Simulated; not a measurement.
# Ag2GeS2: one candidate structure, part 2 of 3

Aim: relax Ag2GeS2 from this start, ThCr2Si2 type (I4/mmm, No. 139), and see where it ends.

DFT PBE, scalar-relativistic, plane waves, PAW. The steps go on from the part before.

### Step 3. Rough relaxation on the coarse mesh

Changes to input.yaml since step 2:

```diff
@@ -24 +24,6 @@
   eigenvalues: true
+relax:
+  adjacent_minimum: "off"
+  f_tol: 0.04
+  max_steps: 70
+  cell: { stress_tol: 0.4 }
```

Command:

```console
dft run input.yaml --threads 1 --pin off --max-ram 2560MiB --backend cpu --events-out ev --progress --plain --runs-dir out
```

Output:

```text
Warning: RAYON_NUM_THREADS=1 ignored (pool sized by the plan → 1); use --threads N
basis.fft_grid_basis auto: the FFT boxes are laid along the combinations [[1, 0, 1], [0, 1, 1], [0, 0, 1]] of the cell's own vectors, 4.196, 4.196 and 6.254 Å long. The dense box has 30×30×45 points. Along the cell's own vectors, as sized, it would have 45×45×45, 2.25 times as many. Of the 16 symmetry operations that the crystal satisfies within crystal.symmetry.tolerance (time reversal apart; of a slab, those that keep its plane) the dense box along the cell's own vectors carries 16, and the one as laid loses 12 of those. basis.fft_grid_basis: typed keeps the cell's own vectors: state it where this run's energies or levels are differenced outside the engine with another run's, or held beside a run that keeps those vectors.
Engine: dft, x86_64-unknown-linux-gnu
Pseudopotentials: kind: paw
Pseudopotential: Ag, paw, valence charge 19, recommended cutoff 420 eV (normal), Ag.paw
Pseudopotential: Ge, paw, valence charge 14, recommended cutoff 420 eV (normal), Ge.paw
Pseudopotential: S, paw, valence charge 6, recommended cutoff 420 eV (normal), S.paw
Functional definition: PBE
  parameter kappa = 0.804
  parameter beta = 0.06672455060314922
  exchange = pbe_x(kappa = kappa, mu = beta*pi^2/3)
  correlation = pbe_c(beta = beta)
Crystal: 5 atoms, lattice volume = 96.931 Å³
Basis set: ecut = 420 eV, 1895 PW (Γ), FFT grids on a1+a3, a2+a3, a3, exchange–correlation on 60×60×90 points (8 copies of the dense FFT grid, shifted against one another)
Bands: 39, of which v1, the nominal top of the filled ones, is band 32 counted from 1 (31 counted from 0)
Symmetry: 16 space group operations
Space group: I4/mmm (ITA 139), of the structure as read, at distance tolerance 4.6e-5 Å
k-points: 30 of 216
Non-local potential: Ag, projectors of the file, l = 0: 3, l = 1: 2, l = 2: 2, l = 3: 1
Non-local potential: Ge, projectors of the file, l = 0: 2, l = 1: 2, l = 2: 3, l = 3: 1
Non-local potential: S, projectors of the file, l = 0: 2, l = 1: 2, l = 2: 2
PAW form: soft (Blöchl's): semilocal exchange-correlation on the pseudo side does not see the compensation charge
PAW one-centre angular grid: Ag, 590 points (default); XC on 64 Gauss nodes
PAW one-centre angular grid: Ge, 590 points (default); XC on 64 Gauss nodes
PAW one-centre angular grid: S, 110 points (default); XC on 64 Gauss nodes
Initial density: superposition of atomic densities (neutral atoms: chi_scale 0, normalization atom), corrected by the library's trained network
Initial wavefunctions: pseudopotential atomic-orbital guess
Functional: x = pbe(κ = 0.804, μ = 0.2195149727645171), c = pbe(β = 0.06672455060314922)
SCF iter   1: F=—  HF=-21277.627922 eV  |F-HF|=—  |Δ(HF+E_count)|=         —  Δρ=4.39e-3  dr2=5.28e-2  ethr=1.77e-3  ⟨swp⟩=6.2  Hψ=4442  notcnv=0
preconditioner: auto → Kerker (q_TF=auto, 2.546 Å⁻¹)  [metal: Δε(μ)=0.007 eV  Ē_g=12.926 eV  σ=0.100 eV  W_gap=0.04  n_scr=32 (ndim 8)  ℏωp=26.1 eV  f_vac=0.000  D(μ)=1.64/eV (n_scr^D=10)]
SCF iter   2: F=—  HF=-21277.621808 eV  |F-HF|=—  |Δ(HF+E_count)|=   6.11e-3  Δρ=1.98e-3  dr2=1.23e-2  ethr=8.26e-5  ⟨swp⟩=1.0  Hψ=1410  notcnv=0
SCF iter   3: F=—  HF=-21277.619974 eV  |F-HF|=—  |Δ(HF+E_count)|=   1.83e-3  Δρ=6.22e-4  dr2=1.10e-3  ethr=1.92e-5  ⟨swp⟩=1.6  Hψ=1135  notcnv=0
SCF iter   4: F=—  HF=-21277.619825 eV  |F-HF|=—  |Δ(HF+E_count)|=   1.49e-4  Δρ=3.27e-4  dr2=1.38e-4  ethr=1.71e-6  ⟨swp⟩=2.1  Hψ=1586  notcnv=0
SCF iter   5: F=—  HF=-21277.619798 eV  |F-HF|=—  |Δ(HF+E_count)|=   2.69e-5  Δρ=1.32e-4  dr2=1.77e-5  ethr=2.16e-7  ⟨swp⟩=2.0  Hψ=1819  notcnv=0
SCF iter   6: F=—  HF=-21277.619750 eV  |F-HF|=—  |Δ(HF+E_count)|=   4.88e-5  Δρ=4.82e-5  dr2=2.58e-6  ethr=2.76e-8  ⟨swp⟩=2.2  Hψ=1751  notcnv=0
SCF iter   7: F=—  HF=-21277.619750 eV  |F-HF|=—  |Δ(HF+E_count)|=   1.67e-7  Δρ=2.47e-5  dr2=7.34e-7  ethr=4.02e-9  ⟨swp⟩=2.0  Hψ=1822  notcnv=0
SCF iter   8: F=-21277.619750 eV  HF=-21277.619750 eV  |F-HF|=2.56e-8  |Δ(HF+E_count)|=   4.43e-9  Δρ=6.73e-6  dr2=3.05e-8  ethr=1.56e-10  ⟨swp⟩=7.1  Hψ=5153  notcnv=0
SCF 1 converged in 8 iterations: F = -21277.619750 eV  dr2 = 3.05e-8
relax step   1: F+E_penalty+E_count = -21277.61974972 eV  Δ(F+E_penalty+E_count) = +0.000e0 eV  max|allowed force component| = 1.057e0 eV/Å  Δτ_max = 0.0000 Å  P = +4.952 GPa  Ω = 96.931 Å³  (8 SCF iters, dr2 threshold 1.00e-7 eV, accepted)
Crystal: 5 atoms, lattice volume = 100.690 Å³
Basis set: ecut = 420 eV, 1995 PW (Γ), FFT grids on a1+a3, a2+a3, a3, exchange–correlation on 60×60×90 points (8 copies of the dense FFT grid, shifted against one another)
Initial density: handed on by an earlier stage of this run
Initial wavefunctions: those handed on with the density
iter 1 solved again at ethr=6.96e-5 eV; its pass at ethr=3.10e-3 eV (dr2=4.45e-2 eV) is discarded
SCF iter   1: F=—  HF=-21277.763326 eV  |F-HF|=—  |Δ(HF+E_count)|=         —  Δρ=5.85e-3  dr2=4.57e-2  ethr=6.96e-5  ⟨swp⟩=1.0  Hψ=5194  notcnv=0
preconditioner: auto → Kerker (q_TF=auto, 2.530 Å⁻¹)  [metal: Δε(μ)=0.068 eV  Ē_g=12.758 eV  σ=0.100 eV  W_gap=0.36  n_scr=32 (ndim 8)  ℏωp=25.6 eV  f_vac=0.000  D(μ)=1.59/eV (n_scr^D=10)]
SCF iter   2: F=—  HF=-21277.754031 eV  |F-HF|=—  |Δ(HF+E_count)|=   9.29e-3  Δρ=1.91e-3  dr2=4.60e-3  ethr=6.96e-5  ⟨swp⟩=2.1  Hψ=1520  notcnv=0
SCF iter   3: F=—  HF=-21277.753172 eV  |F-HF|=—  |Δ(HF+E_count)|=   8.59e-4  Δρ=9.30e-4  dr2=1.27e-3  ethr=7.18e-6  ⟨swp⟩=1.3  Hψ=1178  notcnv=0
SCF iter   4: F=—  HF=-21277.752945 eV  |F-HF|=—  |Δ(HF+E_count)|=   2.28e-4  Δρ=1.73e-4  dr2=5.06e-5  ethr=1.99e-6  ⟨swp⟩=2.4  Hψ=1833  notcnv=0
SCF iter   5: F=—  HF=-21277.752883 eV  |F-HF|=—  |Δ(HF+E_count)|=   6.14e-5  Δρ=7.17e-5  dr2=1.20e-5  ethr=7.90e-8  ⟨swp⟩=2.9  Hψ=2215  notcnv=0
SCF iter   6: F=—  HF=-21277.752881 eV  |F-HF|=—  |Δ(HF+E_count)|=   2.53e-6  Δρ=4.07e-5  dr2=2.97e-6  ethr=1.87e-8  ⟨swp⟩=2.0  Hψ=1759  notcnv=0
SCF iter   7: F=-21277.752880 eV  HF=-21277.752881 eV  |F-HF|=3.29e-8  |Δ(HF+E_count)|=   1.67e-7  Δρ=1.11e-5  dr2=2.40e-7  ethr=7.81e-10  ⟨swp⟩=2.7  Hψ=4158  notcnv=0
SCF 2 converged in 7 iterations: F = -21277.752880 eV  dr2 = 2.40e-7
relax step   2: F+E_penalty+E_count = -21277.75288048 eV  Δ(F+E_penalty+E_count) = -1.331e-1 eV  max|allowed force component| = 9.314e-2 eV/Å  Δτ_max = 0.0592 Å  P = +1.006 GPa  Ω = 100.690 Å³  energy of the carried Pulay correction = -8.378e-4 eV  (7 SCF iters, dr2 threshold 5.00e-7 eV, accepted)
Crystal: 5 atoms, lattice volume = 101.843 Å³
iter 1 solved again at ethr=1.05e-5 eV; its pass at ethr=3.10e-3 eV (dr2=6.69e-3 eV) is discarded
SCF iter   1: F=—  HF=-21277.779745 eV  |F-HF|=—  |Δ(HF+E_count)|=         —  Δρ=2.04e-3  dr2=6.69e-3  ethr=1.05e-5  ⟨swp⟩=1.0  Hψ=5729  notcnv=0
preconditioner: auto → Kerker (q_TF=auto, 2.525 Å⁻¹)  [metal: Δε(μ)=0.107 eV  Ē_g=12.660 eV  σ=0.100 eV  W_gap=0.48  n_scr=32 (ndim 8)  ℏωp=25.5 eV  f_vac=0.000  D(μ)=1.87/eV (n_scr^D=10)]
SCF iter   2: F=—  HF=-21277.778689 eV  |F-HF|=—  |Δ(HF+E_count)|=   1.06e-3  Δρ=7.91e-4  dr2=1.04e-3  ethr=1.04e-5  ⟨swp⟩=2.1  Hψ=1606  notcnv=0
preconditioner: auto → Resta (q_TF=auto, 2.525 Å⁻¹)  ε∞=5.1  [insulator: Δε(μ)=0.122 eV  Ē_g=12.652 eV  σ=0.100 eV  W_gap=0.54  n_scr=32 (ndim 8)  ℏωp=25.5 eV  f_vac=0.000  D(μ)=1.85/eV (n_scr^D=10)  ε∞_Penn≈5.1]
SCF iter   3: F=—  HF=-21277.778557 eV  |F-HF|=—  |Δ(HF+E_count)|=   1.32e-4  Δρ=3.01e-4  dr2=6.78e-5  ethr=1.63e-6  ⟨swp⟩=1.9  Hψ=1321  notcnv=0
SCF iter   4: F=—  HF=-21277.778501 eV  |F-HF|=—  |Δ(HF+E_count)|=   5.59e-5  Δρ=1.23e-4  dr2=1.00e-5  ethr=1.06e-7  ⟨swp⟩=2.1  Hψ=1492  notcnv=0
iter 5 did not close the SCF: its close was put off for the readings that it lacked (scf_convergence_deferred on its scf_iter line)
SCF iter   5: F=-21277.778504 eV  HF=-21277.778504 eV  |F-HF|=7.06e-9  |Δ(HF+E_count)|=   3.76e-6  Δρ=2.08e-5  dr2=4.22e-7  ethr=1.57e-8  ⟨swp⟩=2.0  Hψ=1737  notcnv=0
SCF iter   6: F=-21277.778505 eV  HF=-21277.778505 eV  |F-HF|=5.10e-8  |Δ(HF+E_count)|=   1.89e-7  Δρ=8.38e-6  dr2=4.44e-8  ethr=6.59e-10  ⟨swp⟩=2.1  Hψ=4128  notcnv=0
SCF 3 converged in 6 iterations: F = -21277.778505 eV  dr2 = 4.44e-8
relax step   3: F+E_penalty+E_count = -21277.77850458 eV  Δ(F+E_penalty+E_count) = -2.562e-2 eV  max|allowed force component| = 1.171e-1 eV/Å  Δτ_max = 0.0176 Å  P = -0.034 GPa  Ω = 101.843 Å³  energy of the carried Pulay correction = -1.089e-3 eV  (6 SCF iters, dr2 threshold 5.00e-7 eV, accepted)
[... from here on, the SCF cycles and remarks between the steps are left out ...]
relax step   4: F+E_penalty+E_count = -21277.84208134 eV  Δ(F+E_penalty+E_count) = -6.358e-2 eV  max|allowed force component| = 2.737e-2 eV/Å  Δτ_max = 0.0680 Å  P = -1.005 GPa  Ω = 102.038 Å³  energy of the carried Pulay correction = -1.131e-3 eV  (8 SCF iters, dr2 threshold 5.00e-7 eV, accepted)
relax step   5: F+E_penalty+E_count = -21277.90766420 eV  Δ(F+E_penalty+E_count) = -6.558e-2 eV  max|allowed force component| = 3.784e-2 eV/Å  Δτ_max = 0.0607 Å  P = -1.339 GPa  Ω = 101.317 Å³  energy of the carried Pulay correction = -9.746e-4 eV  (8 SCF iters, dr2 threshold 5.00e-7 eV, accepted)
relax step   6: F+E_penalty+E_count = -21277.93918087 eV  Δ(F+E_penalty+E_count) = -3.152e-2 eV  max|allowed force component| = 1.922e-1 eV/Å  Δτ_max = 0.0571 Å  P = -0.475 GPa  Ω = 98.587 Å³  energy of the carried Pulay correction = -3.731e-4 eV  (8 SCF iters, dr2 threshold 5.00e-7 eV, accepted)
relax step   7: F+E_penalty+E_count = -21277.94336583 eV  Δ(F+E_penalty+E_count) = -4.185e-3 eV  max|allowed force component| = 8.103e-2 eV/Å  Δτ_max = 0.0242 Å  P = +0.051 GPa  Ω = 98.156 Å³  energy of the carried Pulay correction = -2.765e-4 eV  (6 SCF iters, dr2 threshold 5.00e-7 eV, accepted)
relax step   8: F+E_penalty+E_count = -21277.94387333 eV  Δ(F+E_penalty+E_count) = -5.075e-4 eV  max|allowed force component| = 7.398e-3 eV/Å  Δτ_max = 0.0044 Å  P = -0.033 GPa  Ω = 98.270 Å³  energy of the carried Pulay correction = -3.021e-4 eV  (6 SCF iters, dr2 threshold 4.10e-7 eV, accepted)
relax step   9: F+E_penalty+E_count = -21277.95529978 eV  Δ(F+E_penalty+E_count) = -1.143e-2 eV  max|allowed force component| = 7.969e-3 eV/Å  Δτ_max = 0.0000 Å  P = +0.217 GPa  Ω = 98.270 Å³  stress off target by 6.41e-1 GPa  SCF on the basis re-selected at this cell (its energy is not comparable with the rows above)  (7 SCF iters)
relax step  10: F+E_penalty+E_count = -21277.95886690 eV  Δ(F+E_penalty+E_count) = -3.567e-3 eV  max|allowed force component| = 2.993e-3 eV/Å  Δτ_max = 0.0096 Å  P = +0.117 GPa  Ω = 98.194 Å³  energy of the carried Pulay correction = -4.574e-6 eV  (6 SCF iters, dr2 threshold 5.00e-7 eV, accepted)
relax step  11: F+E_penalty+E_count = -21277.97386305 eV  Δ(F+E_penalty+E_count) = -1.500e-2 eV  max|allowed force component| = 2.764e-3 eV/Å  Δτ_max = 0.0237 Å  P = +0.031 GPa  Ω = 97.694 Å³  energy of the carried Pulay correction = +5.033e-5 eV  (9 SCF iters, dr2 threshold 4.46e-7 eV, accepted)
relax step  12: F+E_penalty+E_count = -21278.02907413 eV  Δ(F+E_penalty+E_count) = -5.521e-2 eV  max|allowed force component| = 4.011e-2 eV/Å  Δτ_max = 0.0375 Å  P = +0.474 GPa  Ω = 96.287 Å³  energy of the carried Pulay correction = +2.505e-4 eV  (8 SCF iters, dr2 threshold 5.00e-7 eV, accepted)
relax step  13: F+E_penalty+E_count = -21278.08349567 eV  Δ(F+E_penalty+E_count) = -5.442e-2 eV  max|allowed force component| = 1.431e-1 eV/Å  Δτ_max = 0.0321 Å  P = +0.540 GPa  Ω = 95.283 Å³  energy of the carried Pulay correction = +3.543e-4 eV  (8 SCF iters, dr2 threshold 5.00e-7 eV, accepted)
relax step  14: F+E_penalty+E_count = -21278.15977905 eV  Δ(F+E_penalty+E_count) = -7.628e-2 eV  max|allowed force component| = 3.385e-1 eV/Å  Δτ_max = 0.0231 Å  P = +0.763 GPa  Ω = 94.164 Å³  energy of the carried Pulay correction = +4.661e-4 eV  (8 SCF iters, dr2 threshold 5.00e-7 eV, accepted)
relax step  15: F+E_penalty+E_count = -21278.19749945 eV  Δ(F+E_penalty+E_count) = -3.772e-2 eV  max|allowed force component| = 7.169e-2 eV/Å  Δτ_max = 0.0203 Å  P = -0.342 GPa  Ω = 94.562 Å³  energy of the carried Pulay correction = +3.183e-4 eV  (7 SCF iters, dr2 threshold 5.00e-7 eV, accepted)
relax step  16: F+E_penalty+E_count = -21278.19578095 eV  Δ(F+E_penalty+E_count) = +1.718e-3 eV  max|allowed force component| = 9.688e-2 eV/Å  Δτ_max = 0.0213 Å  P = -0.451 GPa  Ω = 94.876 Å³  energy of the carried Pulay correction = +2.871e-4 eV  (7 SCF iters, dr2 threshold 5.00e-7 eV, rejected (line search))
relax step  17: F+E_penalty+E_count = -21278.19942199 eV  Δ(F+E_penalty+E_count) = -1.923e-3 eV  max|allowed force component| = 2.859e-3 eV/Å  Δτ_max = 0.0093 Å  P = +0.147 GPa  Ω = 93.969 Å³  energy of the carried Pulay correction = +4.277e-4 eV  (9 SCF iters, accepted)
relax step  18: F+E_penalty+E_count = -21278.23436314 eV  Δ(F+E_penalty+E_count) = -3.494e-2 eV  max|allowed force component| = 1.610e-2 eV/Å  Δτ_max = 0.0000 Å  P = +0.818 GPa  Ω = 93.969 Å³  stress off target by 1.96e0 GPa  SCF on the basis re-selected at this cell (its energy is not comparable with the rows above)  (8 SCF iters)
relax step  19: F+E_penalty+E_count = -21278.24776345 eV  Δ(F+E_penalty+E_count) = -1.340e-2 eV  max|allowed force component| = 6.210e-3 eV/Å  Δτ_max = 0.0011 Å  P = +0.299 GPa  Ω = 94.656 Å³  energy of the carried Pulay correction = -1.326e-4 eV  (6 SCF iters, dr2 threshold 5.00e-7 eV, accepted)
relax step  20: F+E_penalty+E_count = -21278.25878574 eV  Δ(F+E_penalty+E_count) = -1.102e-2 eV  max|allowed force component| = 7.645e-3 eV/Å  Δτ_max = 0.0048 Å  P = +0.429 GPa  Ω = 94.786 Å³  energy of the carried Pulay correction = -1.326e-4 eV  (6 SCF iters, dr2 threshold 5.00e-7 eV, accepted)
relax step  21: F+E_penalty+E_count = -21278.26041132 eV  Δ(F+E_penalty+E_count) = -1.626e-3 eV  max|allowed force component| = 2.357e-2 eV/Å  Δτ_max = 0.0043 Å  P = +0.013 GPa  Ω = 95.538 Å³  energy of the carried Pulay correction = -2.793e-4 eV  (6 SCF iters, dr2 threshold 5.00e-7 eV, accepted)
Basis set: ecut = 420 eV, 1899 PW (Γ), FFT grids on a1+a3, a2+a3, a3, exchange–correlation on 48×48×120 points (8 copies of the dense FFT grid, shifted against one another)
iter 1 solved again at ethr=6.18e-8 eV; its pass at ethr=3.10e-3 eV (dr2=3.96e-5 eV) is discarded
SCF iter   1: F=—  HF=-21278.254389 eV  |F-HF|=—  |Δ(HF+E_count)|=         —  Δρ=7.25e-4  dr2=1.69e-5  ethr=6.18e-8  ⟨swp⟩=3.0  Hψ=7139  notcnv=0
preconditioner: auto → Kerker (q_TF=auto, 2.552 Å⁻¹)  [metal: Δε(μ)=0.045 eV  Ē_g=12.827 eV  σ=0.100 eV  W_gap=0.25  n_scr=22 (ndim 8)  ℏωp=26.3 eV  f_vac=0.009  D(μ)=4.46/eV (n_scr^D=42)]
SCF iter   2: F=—  HF=-21278.259134 eV  |F-HF|=—  |Δ(HF+E_count)|=   4.74e-3  Δρ=3.67e-4  dr2=3.54e-6  ethr=2.63e-8  ⟨swp⟩=2.0  Hψ=1728  notcnv=0
SCF iter   3: F=—  HF=-21278.260597 eV  |F-HF|=—  |Δ(HF+E_count)|=   1.46e-3  Δρ=9.40e-5  dr2=6.75e-7  ethr=5.53e-9  ⟨swp⟩=2.0  Hψ=1723  notcnv=0
SCF iter   4: F=—  HF=-21278.260690 eV  |F-HF|=—  |Δ(HF+E_count)|=   9.34e-5  Δρ=2.75e-5  dr2=1.48e-7  ethr=1.05e-9  ⟨swp⟩=2.0  Hψ=1554  notcnv=0
SCF iter   5: F=—  HF=-21278.260698 eV  |F-HF|=—  |Δ(HF+E_count)|=   8.11e-6  Δρ=4.75e-6  dr2=2.12e-8  ethr=2.32e-10  ⟨swp⟩=2.0  Hψ=1619  notcnv=0
SCF iter   6: F=-21278.260698 eV  HF=-21278.260698 eV  |F-HF|=6.69e-10  |Δ(HF+E_count)|=   1.71e-7  Δρ=8.30e-7  dr2=1.23e-9  ethr=5.00e-12  ⟨swp⟩=2.4  Hψ=4150  notcnv=0
SCF 22 converged in 6 iterations: F = -21278.260698 eV  dr2 = 1.23e-9
relax step  22: F+E_penalty+E_count = -21278.26069832 eV  Δ(F+E_penalty+E_count) = -2.870e-4 eV  max|allowed force component| = 2.354e-2 eV/Å  Δτ_max = 0.0000 Å  P = +0.016 GPa  Ω = 95.538 Å³  stress off target by 9.44e-2 GPa  SCF on the basis re-selected at this cell (its energy is not comparable with the rows above)  (6 SCF iters)
basis re-selected at this cell: Δ(F+E_penalty+E_count) = -2.870e-4 eV, ΔP = +0.004 GPa vs the last step (what re-selecting the basis moved, of the pressure what is left beyond the Pulay correction that the steps carried, after the strain that the cell walked since its last selection, with what the two solves' SCF thresholds leave and, on support functions, any second-order correction that the steps lacked; it is no measure of the basis error at this ecutwfc). The dense FFT grid was sized anew with the basis: this SCF ran on 24×24×60 points, the steps before it on 24×24×54, so part of this shift can come from that change (see relax.cell in the input reference). This SCF's stress stands 9.44e-2 GPa from its target on what of the cell is left free (relax.cell.stress_tol is 4.00e-1 GPa) and its largest allowed force component is 2.35e-2 eV/Å (relax.f_tol is 4.00e-2 eV/Å): within both
SCF converged after 6 iterations
Free energy (F): -21278.260698 eV
Harris-Foulkes:  -21278.260698 eV  (|F-HF|=6.69e-10)
Internal energy: -21278.238386 eV  (E = F + TS)
E sigma→0 (E₀):  -21278.249542 eV
Entropy (-TS):   -0.022312 eV (-4.462 meV/atom)
Fermi energy:    10.876475 eV
--- Per-component energies (eV) ---
  E_band       = -769.487551
  E_kinetic    = 1374.272096
  E_local      = -9241.570755  (includes V_loc(G=0)·N_el)
  E_nonlocal   = 636.776204
  E_hartree    = 4154.665515
  E_xc         = -636.268479
  E_vxc        = -704.863064  (∫ρ·V_xc dr)
  E_paw        = -11023.272470  (= ΣΔE_a)
  E_vpaw       = -1143.436157  (= ΣTr[D̂ρ^β])
  E_aug_tail   = 0.000954  (compensation charges beyond the density's cutoff)
  E_ewald      = -6542.841451
  E_smearing   = -0.022312  (= −TS)
  E_closure    = 0.000000  (closes the sum)
  Σ components = -21278.260698   (vs F -21278.260698, Δ=0.00e0)
--- Forces (eV/Å), atoms counted from 1 ---
  atom   1  Ag    -0.00000000    -0.00000000    -0.02354292
  atom   2  Ag    -0.00000000    -0.00000000     0.02354292
  atom   3  Ge     0.00000000     0.00000000     0.00000000
  atom   4  S      0.00000000    -0.00000000     0.00000000
  atom   5  S      0.00000000     0.00000000     0.00000000
  max |Σ_I F_I| component: 1.39e-17 eV/Å
--- Stress (GPa, compression-positive) ---
        0.071508       0.000000       0.000000
        0.000000       0.071508       0.000000
        0.000000      -0.000000      -0.094367
  P = ⅓ Tr σ = 0.0162 GPa (0.162 kbar)
--- Band table (eV; the first three rows and the last of 30) ---
  k-point 0: bands = ["-80.8685", "-80.8673", "-44.3624", "-44.3563", "-44.3563", "-44.3545", "-44.3545", "-44.3408", "-13.8165", "-13.7967", "-13.7266", "-13.7266", "-13.7074", "-5.4562", "0.8649", "2.3826", "4.4820", "5.7602", "5.7602", "6.0538", "6.0809", "6.1666", "6.3497", "6.5161", "6.5161", "7.0500", "7.0981", "7.3192", "7.3192", "9.7713", "11.4079", "11.6560", "13.5663", "13.5663", "14.3818", "14.8649", "14.8649", "16.6497", "18.2766"]
  k-point 1: bands = ["-80.8683", "-80.8671", "-44.3619", "-44.3585", "-44.3585", "-44.3567", "-44.3567", "-44.3405", "-13.8069", "-13.8007", "-13.7290", "-13.7286", "-13.7036", "-4.8596", "0.6455", "1.4062", "4.8285", "5.0773", "6.0962", "6.2293", "6.3526", "6.4064", "6.5181", "6.6185", "6.7967", "6.9405", "7.0239", "7.2690", "8.8388", "10.1802", "10.6491", "10.6767", "11.0182", "12.4787", "12.8190", "15.2568", "16.1677", "17.2812", "17.3028"]
  k-point 2: bands = ["-80.8680", "-80.8668", "-44.3630", "-44.3630", "-44.3612", "-44.3611", "-44.3611", "-44.3398", "-13.8091", "-13.7873", "-13.7328", "-13.7324", "-13.6962", "-3.1945", "-1.0708", "2.6732", "3.5477", "5.5526", "5.6765", "6.0015", "6.0557", "6.2608", "6.5715", "6.8010", "6.9455", "7.0777", "7.2847", "7.4619", "7.7886", "9.0436", "9.4897", "11.3500", "11.6457", "13.4564", "14.3264", "15.0701", "15.1441", "15.4197", "16.2253"]
  k-point 29: bands = ["-80.8685", "-80.8673", "-44.3623", "-44.3562", "-44.3562", "-44.3545", "-44.3545", "-44.3408", "-13.8165", "-13.7967", "-13.7266", "-13.7266", "-13.7074", "-5.4544", "0.8002", "2.3819", "4.9924", "5.6937", "5.6937", "5.7478", "6.1924", "6.1982", "6.2275", "6.8283", "6.8283", "7.0488", "7.0488", "7.0510", "7.0971", "8.5836", "11.6657", "13.6996", "13.6996", "13.9333", "14.6446", "14.8551", "14.8551", "14.8758", "17.4268"]
--- Relaxed structure (19 steps of the walk, 18 accepted, 3 SCFs on fresh bases) ---
  F+E_penalty+E_count = -21278.26069832 eV   max|allowed force component| = 2.354e-2 eV/Å   (the final SCF, on the basis selected at the relaxed cell)
  cell:  # Å, volume = 95.5379 Å³
    - [-1.714159520461476, 1.714159520461476, 8.128552290224821]
    - [1.714159520461476, -1.714159520461476, 8.128552290224821]
    - [1.714159520461476, 1.714159520461476, -8.128552290224821]
  atoms:
    - { symbol: Ag, position: [0.5942718214070216, 0.5942718214070216, -1.1606914240785835e-33] }
    - { symbol: Ag, position: [0.4057281785929783, 0.4057281785929783, -1.329080807607602e-33] }
    - { symbol: Ge, position: [9.13855664056258e-19, 9.138556640562576e-19, -6.636420031095117e-34] }
    - { symbol: S, position: [0.24999999999999992, 0.7500000000000001, 0.5000000000000001] }
    - { symbol: S, position: [0.7500000000000001, 0.24999999999999992, 0.5000000000000001] }
```

It took 2.4 min on 1 thread of Intel Xeon Platinum 8259CL at 2.50GHz (Skylake/Cascade Lake), shared host; peak memory 0.49 GiB.

Step by step:

| step | E - E(step 1) (eV/cell) | largest force component (eV/Å) | pressure (GPa) | volume (Å³) |
| --- | --- | --- | --- | --- |
| 1 | 0.0000 | 1.0566 | 4.95 | 96.93 |
| 2 | -0.1331 | 0.0931 | 1.01 | 100.69 |
| 3 | -0.1588 | 0.1171 | -0.03 | 101.84 |
| 4 | -0.2223 | 0.0274 | -1.01 | 102.04 |
| 5 | -0.2879 | 0.0378 | -1.34 | 101.32 |
| 6 | -0.3194 | 0.1922 | -0.48 | 98.59 |
| 7 | -0.3236 | 0.0810 | 0.05 | 98.16 |
| 8 | -0.3241 | 0.0074 | -0.03 | 98.27 |
| 9 | -0.3355 | 0.0080 | 0.22 | 98.27 |
| 10 | -0.3391 | 0.0030 | 0.12 | 98.19 |
| 11 | -0.3541 | 0.0028 | 0.03 | 97.69 |
| 12 | -0.4093 | 0.0401 | 0.47 | 96.29 |
| 13 | -0.4637 | 0.1431 | 0.54 | 95.28 |
| 14 | -0.5400 | 0.3385 | 0.76 | 94.16 |
| 15 | -0.5777 | 0.0717 | -0.34 | 94.56 |
| 16 | -0.5760 | 0.0969 | -0.45 | 94.88 |
| 17 | -0.5797 | 0.0029 | 0.15 | 93.97 |
| 18 | -0.6146 | 0.0161 | 0.82 | 93.97 |
| 19 | -0.6280 | 0.0062 | 0.30 | 94.66 |
| 20 | -0.6390 | 0.0076 | 0.43 | 94.79 |
| 21 | -0.6407 | 0.0236 | 0.01 | 95.54 |
| 22 | -0.6409 | 0.0235 | 0.02 | 95.54 |

Step 1 is the start. Steps 9, 18, 22 each repeat the geometry before them on a plane-wave basis chosen anew, so the energy can jump there without any move. Step 16 was tried and not accepted.

Lengths and angles in the start's conventional setting:

|  | before | after | change |
| --- | --- | --- | --- |
| a (Å) | 4.196 | 3.428 | -18.3 % |
| b (Å) | 4.196 | 3.428 | -18.3 % |
| c (Å) | 11.010 | 16.257 | +47.7 % |
| volume (Å³/atom) | 19.39 | 19.11 | -1.4 % |
| shortest distance (Å) | 2.503 | 2.424 | -3.2 % |
| space group (0.01 Å) | I4/mmm | I4/mmm | same |

Forces and stress were held to the start's 16 operations: a distortion of lower symmetry was not tested.

[end of part 2 of 3]
